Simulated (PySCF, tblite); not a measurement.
# C₂H₈OSi: bond homolysis, part 3 of 3

tblite 0.8.0 and PySCF 2.14.0. Atoms count from 0.

## Step 21: Single point (CH5OSi radical): M06-2X/def2-TZVP

Geometry: PBE0-D3(BJ)/def2-SVP.

The job: settings as JSON, then the geometry in Å.

```
{"job": {"kind": "sp", "xc": "M06-2X", "basis": "def2-TZVP", "grid": 3}, "charge": 0, "multiplicity": 2}
Si    -0.074947    -0.371694    -0.449186
C      1.657431     0.210938     0.005462
O     -0.381073    -1.937176     0.064550
H     -0.220432    -0.419981    -1.938061
H      2.410148    -0.490371    -0.392599
H      1.798783     0.289259     1.094228
H      1.843739     1.204268    -0.432346
H     -0.404934    -2.073823     1.016096
```

Standard output:

```text
coarse grid: 29136 points
cycle   1  E = -405.7334940968  dE =  1.074e-01  |g| = 4.494e-01  |ddm| = 1.493e+00
cycle   2  E = -405.6954757082  dE =  3.802e-02  |g| = 5.777e-01  |ddm| = 5.794e-01
cycle   3  E = -405.8131476713  dE = -1.177e-01  |g| = 4.592e-02  |ddm| = 3.426e-01
cycle   4  E = -405.8141056431  dE = -9.580e-04  |g| = 2.160e-02  |ddm| = 5.277e-02
cycle   5  E = -405.8143941060  dE = -2.885e-04  |g| = 5.073e-03  |ddm| = 2.799e-02
cycle   6  E = -405.8144235561  dE = -2.945e-05  |g| = 1.470e-03  |ddm| = 1.320e-02
cycle   7  E = -405.8144273970  dE = -3.841e-06  |g| = 3.651e-04  |ddm| = 6.563e-03
final grid: 96424 points
cycle   8  E = -405.8145936687  dE = -4.940e-06  |g| = 1.000e-03  |ddm| = 4.785e-03
cycle   9  E = -405.8145938993  dE = -2.306e-07  |g| = 7.386e-04  |ddm| = 1.338e-03
cycle  10  E = -405.8145941280  dE = -2.287e-07  |g| = 1.697e-04  |ddm| = 5.262e-04
cycle  11  E = -405.8145941453  dE = -1.726e-08  |g| = 6.796e-05  |ddm| = 1.834e-04
cycle  12  E = -405.8145941494  dE = -4.193e-09  |g| = 3.901e-05  |ddm| = 1.210e-04
converged SCF energy = -405.8145941494
```

It took 15 s on 1 thread of Arm Neoverse V1, shared host; peak memory 0.61 GiB.

## Step 22: Geometry optimisation with GFN2-xTB

This step treats C₂H₇OSi radical, labelled `C[SiH](C)[O]` (the label fixes atoms and charge, not where charge and spin sit).

The job: settings as JSON, then the geometry in Å.

```
{"job": {"kind": "relax", "xc": "GFN2-xTB", "basis": "xTB"}, "charge": 0, "multiplicity": 2}
C     -1.420500     0.719800     0.126100
Si    -0.075600    -0.366500    -0.543500
C      1.613400     0.219500     0.112800
O     -0.326600    -1.963700    -0.132500
H     -1.304000     1.759400    -0.203400
H     -1.461400     0.741500     1.224500
H     -2.421500     0.384300    -0.226700
H     -0.063100    -0.361700    -2.006700
H      2.418600    -0.433800    -0.240500
H      1.615700     0.246400     1.216400
H      1.796400     1.244400    -0.255100
```

Standard output:

```text
step      E/eV     max force
  0    -369.71502    5.488
  1    -370.21262    1.024
  2    -370.23725    0.908
  3    -370.26665    0.517
  4    -370.28864    0.492
  5    -370.30411    0.430
  6    -370.31466    0.265
  7    -370.32423    0.252
  8    -370.33365    0.279
  9    -370.34109    0.233
 10    -370.34622    0.189
 11    -370.34967    0.178
 12    -370.35268    0.153
 13    -370.35501    0.147
 14    -370.35656    0.121
 15    -370.35826    0.137
 16    -370.36129    0.274
 17    -370.36672    0.422
 18    -370.37483    0.487
 19    -370.38294    0.367
 20    -370.38745    0.129
 21    -370.38906    0.109
 22    -370.38999    0.125
 23    -370.39063    0.078
 24    -370.39083    0.032
 25    -370.39089    0.019
 26    -370.39092    0.021
 27    -370.39096    0.023
 28    -370.39100    0.017
 29    -370.39104    0.017
 30    -370.39107    0.015
 31    -370.39109    0.014
 32    -370.39111    0.011
 33    -370.39113    0.008
```

Along the way: (not every step is listed)

| step | energy from step 0 (eV) | largest force (eV/Å) |
| --- | --- | --- |
| 0 | 0.0000 | 5.4885 |
| 1 | -0.4976 | 1.0239 |
| 2 | -0.5222 | 0.9083 |
| 3 | -0.5516 | 0.5169 |
| 4 | -0.5736 | 0.4919 |
| 5 | -0.5891 | 0.4299 |
| 6 | -0.5996 | 0.2650 |
| 7 | -0.6092 | 0.2521 |
| 8 | -0.6186 | 0.2792 |
| 10 | -0.6312 | 0.1887 |
| 12 | -0.6377 | 0.1525 |
| 14 | -0.6415 | 0.1208 |
| 16 | -0.6463 | 0.2741 |
| 18 | -0.6598 | 0.4875 |
| 20 | -0.6724 | 0.1293 |
| 22 | -0.6750 | 0.1246 |
| 24 | -0.6758 | 0.0318 |
| 26 | -0.6759 | 0.0214 |
| 28 | -0.6760 | 0.0167 |
| 29 | -0.6760 | 0.0175 |
| 30 | -0.6761 | 0.0148 |
| 31 | -0.6761 | 0.0144 |
| 32 | -0.6761 | 0.0112 |
| 33 | -0.6761 | 0.0077 |

Distances of close pairs at the start and the end, largest changes first:

| bond | before (Å) | after (Å) | change (Å) |
| --- | --- | --- | --- |
| Si1–O3 | 1.668 | 1.523 | -0.145 |
| C0–Si1 | 1.854 | 1.969 | +0.115 |
| Si1–C2 | 1.904 | 1.970 | +0.065 |
| C0–H6 | 1.113 | 1.081 | -0.032 |
| C2–H10 | 1.104 | 1.080 | -0.024 |
| C2–H9 | 1.104 | 1.080 | -0.024 |
| C0–H5 | 1.099 | 1.080 | -0.019 |
| C0–H4 | 1.097 | 1.080 | -0.017 |

The next job starts from the end point, and lists it.

## Step 23: Harmonic vibrations with GFN2-xTB

The job: settings as JSON, then the geometry in Å.

```
{"job": {"kind": "ir", "xc": "GFN2-xTB", "basis": "xTB"}, "charge": 0, "multiplicity": 2}
C     -1.299318     0.742409     0.147240
Si    -0.103675    -0.610446    -0.638311
C      1.473582     0.283189     0.132313
O     -0.332486    -2.013865    -0.091820
H     -1.054270     1.730537    -0.214051
H     -1.242399     0.696612     1.224932
H     -2.283212     0.444411    -0.186086
H     -0.064270    -0.322027    -2.074442
H      2.303332    -0.327390    -0.194346
H      1.407515     0.274693     1.210483
H      1.566548     1.291453    -0.244486
```

Standard output:

```text
mode    cm-1     km/mol
  1      97.3      0.00
  2     147.5      1.20
  3     164.7      7.13
  4     190.5      2.04
  5     267.2     39.79
  6     493.7      1.00
  7     586.0     23.61
  8     590.5      2.19
  9     699.3     87.52
 10     751.4      3.48
 11     767.4      0.05
 12     793.8      3.97
 13     804.6     58.01
 14    1186.1    175.81
 15    1252.7     10.03
 16    1293.6     72.79
 17    1432.7      0.00
 18    1439.9      4.48
 19    1446.3      1.27
 20    1451.5      7.66
 21    2253.9    315.16
 22    3070.5      2.90
 23    3074.8      1.74
 24    3099.0      9.36
 25    3102.2     18.85
 26    3103.0      1.20
 27    3106.5     32.54
ZPE 219.315  H(298)-E 240.064  G(298)-E 139.322 kJ/mol  S 337.89 J/(mol K)
```

The strongest bands and the atoms that carry them (share of the mass-weighted mode):

| cm⁻¹ | km/mol | atoms |
| --- | --- | --- |
| 267 | 39.8 | Si1 36 %, O3 29 % |
| 586 | 23.6 | C2 33 %, C0 25 %, Si1 23 % |
| 699 | 87.5 | H7 80 % |
| 805 | 58.0 | H9 23 %, H5 22 %, H7 13 % |
| 1186 | 175.8 | H8 16 %, H6 16 %, H10 13 %, H4 13 % |
| 1294 | 72.8 | O3 41 %, Si1 23 % |
| 2254 | 315.2 | H7 97 % |
| 3106 | 32.5 | H5 40 %, H9 26 %, H4 15 % |

## Step 24: Relaxing the molecule at PBE0-D3(BJ)/def2-SVP

This step treats C2H7OSi radical, labelled `C[SiH](C)[O]` (the label fixes atoms and charge, not where charge and spin sit).

The job, as its differences from that of step 23:

```diff
@@ -1,2 +1,2 @@
-{"job": {"kind": "ir", "xc": "GFN2-xTB", "basis": "xTB"}, "charge": 0, "multiplicity": 2}
+{"job": {"xc": "PBE0", "basis": "def2-SVP", "d3": "d3bj", "grid": 1, "kind": "geom"}, "charge": 0, "multiplicity": 2}
 C     -1.299318     0.742409     0.147240
```

Standard output:

```text
step   0  E = -444.57999374  max force = 0.112879
step   1  E = -444.59842045  max force = 0.077702
step   2  E = -444.60589990  max force = 0.034133
step   3  E = -444.61027548  max force = 0.006407
step   4  E = -444.61044320  max force = 0.002938
step   5  E = -444.61044113  max force = 0.003639
step   6  E = -444.61053815  max force = 0.001508
step   7  E = -444.61062192  max force = 0.001035
step   8  E = -444.61067700  max force = 0.000962
step   9  E = -444.61068854  max force = 0.001019
step  10  E = -444.61069324  max force = 0.000733
step  11  E = -444.61069565  max force = 0.000093
optimisation converged
```

It took 68 s on 1 thread of Arm Neoverse V1, shared host.

Relaxation path:

| step | energy from step 0 (eV) | largest force component (eV/Å) |
| --- | --- | --- |
| 0 | 0.0000 | 5.8045 |
| 1 | -0.5014 | 3.9956 |
| 2 | -0.7049 | 1.7552 |
| 3 | -0.8240 | 0.3295 |
| 4 | -0.8286 | 0.1511 |
| 5 | -0.8285 | 0.1871 |
| 6 | -0.8312 | 0.0775 |
| 7 | -0.8334 | 0.0532 |
| 8 | -0.8349 | 0.0495 |
| 9 | -0.8352 | 0.0524 |
| 10 | -0.8354 | 0.0377 |
| 11 | -0.8354 | 0.0048 |

Close pairs (by a distance rule), those that changed most:

| bond | before (Å) | after (Å) | change (Å) |
| --- | --- | --- | --- |
| Si1–O3 | 1.523 | 1.686 | +0.163 |
| C0–Si1 | 1.969 | 1.870 | -0.099 |
| Si1–C2 | 1.970 | 1.880 | -0.090 |
| Si1–H7 | 1.465 | 1.497 | +0.032 |
| C0–H4 | 1.080 | 1.102 | +0.022 |
| C2–H10 | 1.080 | 1.102 | +0.022 |
| C0–H5 | 1.080 | 1.101 | +0.020 |
| C0–H6 | 1.081 | 1.101 | +0.020 |

The final coordinates are the input of the step that follows.

| at the end point | value |
| --- | --- |
| point group (found at 0.08 Å tolerance) | C1 |
| rotational constants (GHz, main isotopes) | 6.532, 5.314, 3.487 |
| dipole moment (D) | 2.23 |
| ⟨S²⟩ | 0.754 |

## Step 25: Single point (C2H7OSi radical, C[SiH](C)[O]): M06-2X/def2-TZVP

Geometry: PBE0-D3(BJ)/def2-SVP.

The job: settings as JSON, then the geometry in Å.

```
{"job": {"kind": "sp", "xc": "M06-2X", "basis": "def2-TZVP", "grid": 3}, "charge": 0, "multiplicity": 2}
C     -1.429528     0.807120     0.114427
Si    -0.106339    -0.338602    -0.543415
C      1.602956     0.123376     0.088821
O     -0.296222    -1.903694     0.055266
H     -1.268804     1.831519    -0.258746
H     -1.413060     0.828319     1.214754
H     -2.431670     0.485624    -0.208176
H     -0.119315    -0.337414    -2.040251
H      2.368542    -0.573535    -0.280785
H      1.622707     0.122621     1.188442
H      1.849576     1.136184    -0.268614
```

Standard output:

```text
coarse grid: 39256 points
cycle   1  E = -444.8091888593  dE =  2.744e-01  |g| = 6.627e-01  |ddm| = 1.580e+00
cycle   2  E = -443.9851511607  dE =  8.240e-01  |g| = 1.528e+00  |ddm| = 3.321e+00
cycle   3  E = -445.0652714765  dE = -1.080e+00  |g| = 1.800e-01  |ddm| = 3.029e+00
cycle   4  E = -445.0844632650  dE = -1.919e-02  |g| = 1.155e-01  |ddm| = 2.185e-01
cycle   5  E = -445.0911292039  dE = -6.666e-03  |g| = 6.894e-02  |ddm| = 7.179e-02
cycle   6  E = -445.0963340434  dE = -5.205e-03  |g| = 9.137e-03  |ddm| = 1.189e-01
cycle   7  E = -445.0965319243  dE = -1.979e-04  |g| = 5.492e-03  |ddm| = 1.761e-02
cycle   8  E = -445.0965775118  dE = -4.559e-05  |g| = 2.368e-03  |ddm| = 8.112e-03
cycle   9  E = -445.0965931823  dE = -1.567e-05  |g| = 1.450e-03  |ddm| = 4.882e-03
cycle  10  E = -445.0966003203  dE = -7.138e-06  |g| = 9.822e-04  |ddm| = 3.568e-03
final grid: 130160 points
cycle  11  E = -445.0969603343  dE = -8.925e-06  |g| = 1.871e-03  |ddm| = 6.466e-03
cycle  12  E = -445.0969626669  dE = -2.333e-06  |g| = 1.891e-03  |ddm| = 2.422e-03
cycle  13  E = -445.0969649344  dE = -2.267e-06  |g| = 6.733e-04  |ddm| = 1.203e-03
cycle  14  E = -445.0969669260  dE = -1.992e-06  |g| = 6.071e-04  |ddm| = 1.314e-03
cycle  15  E = -445.0969709049  dE = -3.979e-06  |g| = 5.340e-04  |ddm| = 2.925e-03
cycle  16  E = -445.0969747262  dE = -3.821e-06  |g| = 4.833e-04  |ddm| = 3.197e-03
cycle  17  E = -445.0969777787  dE = -3.053e-06  |g| = 4.626e-04  |ddm| = 2.723e-03
cycle  18  E = -445.0969834427  dE = -5.664e-06  |g| = 4.307e-04  |ddm| = 5.233e-03
cycle  19  E = -445.0969997301  dE = -1.629e-05  |g| = 3.547e-04  |ddm| = 1.843e-02
cycle  20  E = -445.0970079474  dE = -8.217e-06  |g| = 3.250e-04  |ddm| = 1.314e-02
cycle  21  E = -445.0970087982  dE = -8.507e-07  |g| = 2.250e-04  |ddm| = 1.628e-03
cycle  22  E = -445.0970161212  dE = -7.323e-06  |g| = 5.222e-04  |ddm| = 2.539e-02
cycle  23  E = -445.0970163250  dE = -2.038e-07  |g| = 3.056e-04  |ddm| = 1.229e-03
cycle  24  E = -445.0970165236  dE = -1.986e-07  |g| = 5.587e-05  |ddm| = 2.651e-03
cycle  25  E = -445.0970165629  dE = -3.927e-08  |g| = 3.388e-05  |ddm| = 1.767e-03
cycle  26  E = -445.0970165653  dE = -2.416e-09  |g| = 8.091e-06  |ddm| = 4.518e-04
converged SCF energy = -445.0970165653
```

Wall time 67 s (1 thread of Arm Neoverse V1, shared host); peak memory 0.82 GiB.

## Step 26: Bond homolysis: M06-2X/def2-TZVP

This step combines the energies above: geometries from PBE0-D3(BJ)/def2-SVP, zero-point and thermal terms from GFN2-xTB.

The job: settings as JSON, then the geometry in Å.

```
{"job": {"kind": "bd", "cap": 8, "geom": {"xc": "PBE0", "basis": "def2-SVP", "d3": "d3bj", "grid": 1}, "level": {"xc": "M06-2X", "basis": "def2-TZVP", "grid": 3}}, "charge": 0, "multiplicity": 1}
C     -1.436788     0.725946     0.131359
Si    -0.064865    -0.375171    -0.520521
C      1.595914     0.227089     0.109574
O     -0.324060    -1.978292    -0.111894
H     -1.300804     1.763204    -0.214723
H     -1.450447     0.743239     1.233318
H     -2.421895     0.378475    -0.215722
H     -0.074517    -0.370695    -2.011688
H      2.409597    -0.426982    -0.239296
H      1.625012     0.249055     1.211144
H      1.803351     1.248365    -0.248197
H     -0.357640    -2.183982     0.826080
```

Output (the driver's rows laid out field by field):

```text
homolysis bond by bond, M06-2X/def2-TZVP // PBE0-D3(BJ)/def2-SVP

row 1
  atoms                   1 3
  elements                Si O
  length                  1.6746
  fragments               formula C2H7Si, charge 0, multiplicity 2, smiles C[SiH]C, kept yes, pieces 1, point_group Cs, largest_spin Si 0.94; formula HO, charge 0, multiplicity 2, smiles [OH], kept yes, pieces 1, point_group Cinfv, largest_spin O 1.029
  electronic              549.93
  zero_kelvin             533.0
  enthalpy                537.48
  free_energy             491.09

row 2
  atoms                   1 7
  elements                Si H
  length                  1.4912
  fragments               formula C2H7OSi, charge 0, multiplicity 2, smiles C[Si](C)O, kept yes, pieces 1, point_group C1, largest_spin Si 0.828; formula H, charge 0, multiplicity 2, smiles [H], kept yes, pieces 1
  electronic              400.86
  zero_kelvin             377.15
  enthalpy                382.82
  free_energy             347.56

row 3
  atoms                   0 4
  elements                C H
  length                  1.1019
  fragments               formula C2H7OSi, charge 0, multiplicity 2, smiles [CH2][Si@@H](C)O, kept yes, pieces 1, point_group C1, largest_spin C 1.025; formula H, charge 0, multiplicity 2, smiles [H], kept yes, pieces 1
  electronic              447.44
  zero_kelvin             410.71
  enthalpy                416.88
  free_energy             381.68

row 4
  atoms                   0 1
  elements                C Si
  length                  1.8761
  fragments               formula CH3, charge 0, multiplicity 2, smiles [CH3], kept yes, pieces 1, point_group D3h, largest_spin C 1.111; formula CH5OSi, charge 0, multiplicity 2, smiles C[SiH]O, kept yes, pieces 1, point_group C1, largest_spin Si 0.853
  electronic              399.59
  zero_kelvin             376.81
  enthalpy                382.3
  free_energy             334.77

row 5
  atoms                   3 11
  elements                O H
  length                  0.9608
  fragments               formula C2H7OSi, charge 0, multiplicity 2, smiles C[SiH](C)[O], kept yes, pieces 1, point_group C1, largest_spin O 0.962; formula H, charge 0, multiplicity 2, smiles [H], kept yes, pieces 1
  electronic              512.84
  zero_kelvin             482.63
  enthalpy                487.75
  free_energy             453.99
```

Run time: 6.5 min. Hardware: 1 thread of Arm Neoverse V1, shared host; peak memory 0.82 GiB.

Some single points behind these values are not shown above.

Dissociation energies (kJ/mol, gas phase, 298 K for the thermal columns):

| bond | fragments | electronic | enthalpy | free energy |
| --- | --- | --- | --- | --- |
| Si1–O3 | C[SiH]C + [OH] | 549.9 | 537.5 | 491.1 |
| Si1–H7 | C[Si](C)O + [H] | 400.9 | 382.8 | 347.6 |
| C0–H4 | [CH2][Si@@H](C)O + [H] | 447.4 | 416.9 | 381.7 |
| C0–Si1 | [CH3] + C[SiH]O | 399.6 | 382.3 | 334.8 |
| O3–H11 | C[SiH](C)[O] + [H] | 512.8 | 487.8 | 454.0 |

## Step 27: What came out

This closing draws on all 3 parts.

| quantity | value |
| --- | --- |
| strongest single infrared mode (GFN2-xTB) | 909 cm⁻¹, 325 km/mol |
| zero-point energy (GFN2-xTB) | 59.6 kcal/mol |
| point group | Cs |
| rotational constants (main isotopes) | 5.84, 5.49, 3.33 GHz |
| bond enthalpy (ΔH), Si1–O3 (M06-2X/def2-TZVP) | 537.5 kJ/mol |
| bond enthalpy (ΔH), Si1–H7 (M06-2X/def2-TZVP) | 382.8 kJ/mol |
| bond enthalpy (ΔH), C0–H4 (M06-2X/def2-TZVP) | 416.9 kJ/mol |
| bond enthalpy (ΔH), C0–Si1 (M06-2X/def2-TZVP) | 382.3 kJ/mol |
| bond enthalpy (ΔH), O3–H11 (M06-2X/def2-TZVP) | 487.8 kJ/mol |

No mode is imaginary among the 30: a minimum at this level. The strongest single mode, at 909 cm⁻¹, moves mainly Si1 and O3. GFN2-xTB is a fitted tight-binding method: band positions and strengths are rough. Its intensities can rank the bands wrongly. The optimisation took 4 steps and gained 0.099 eV; among the close pairs (by a distance rule), Si1–O3 changed most, from 1.634 to 1.675 Å (PBE0/def2-SVP). At M06-2X/def2-TZVP the bond enthalpy (ΔH) runs from 382.3 kJ/mol (C0–Si1) to 537.5 kJ/mol (Si1–O3).
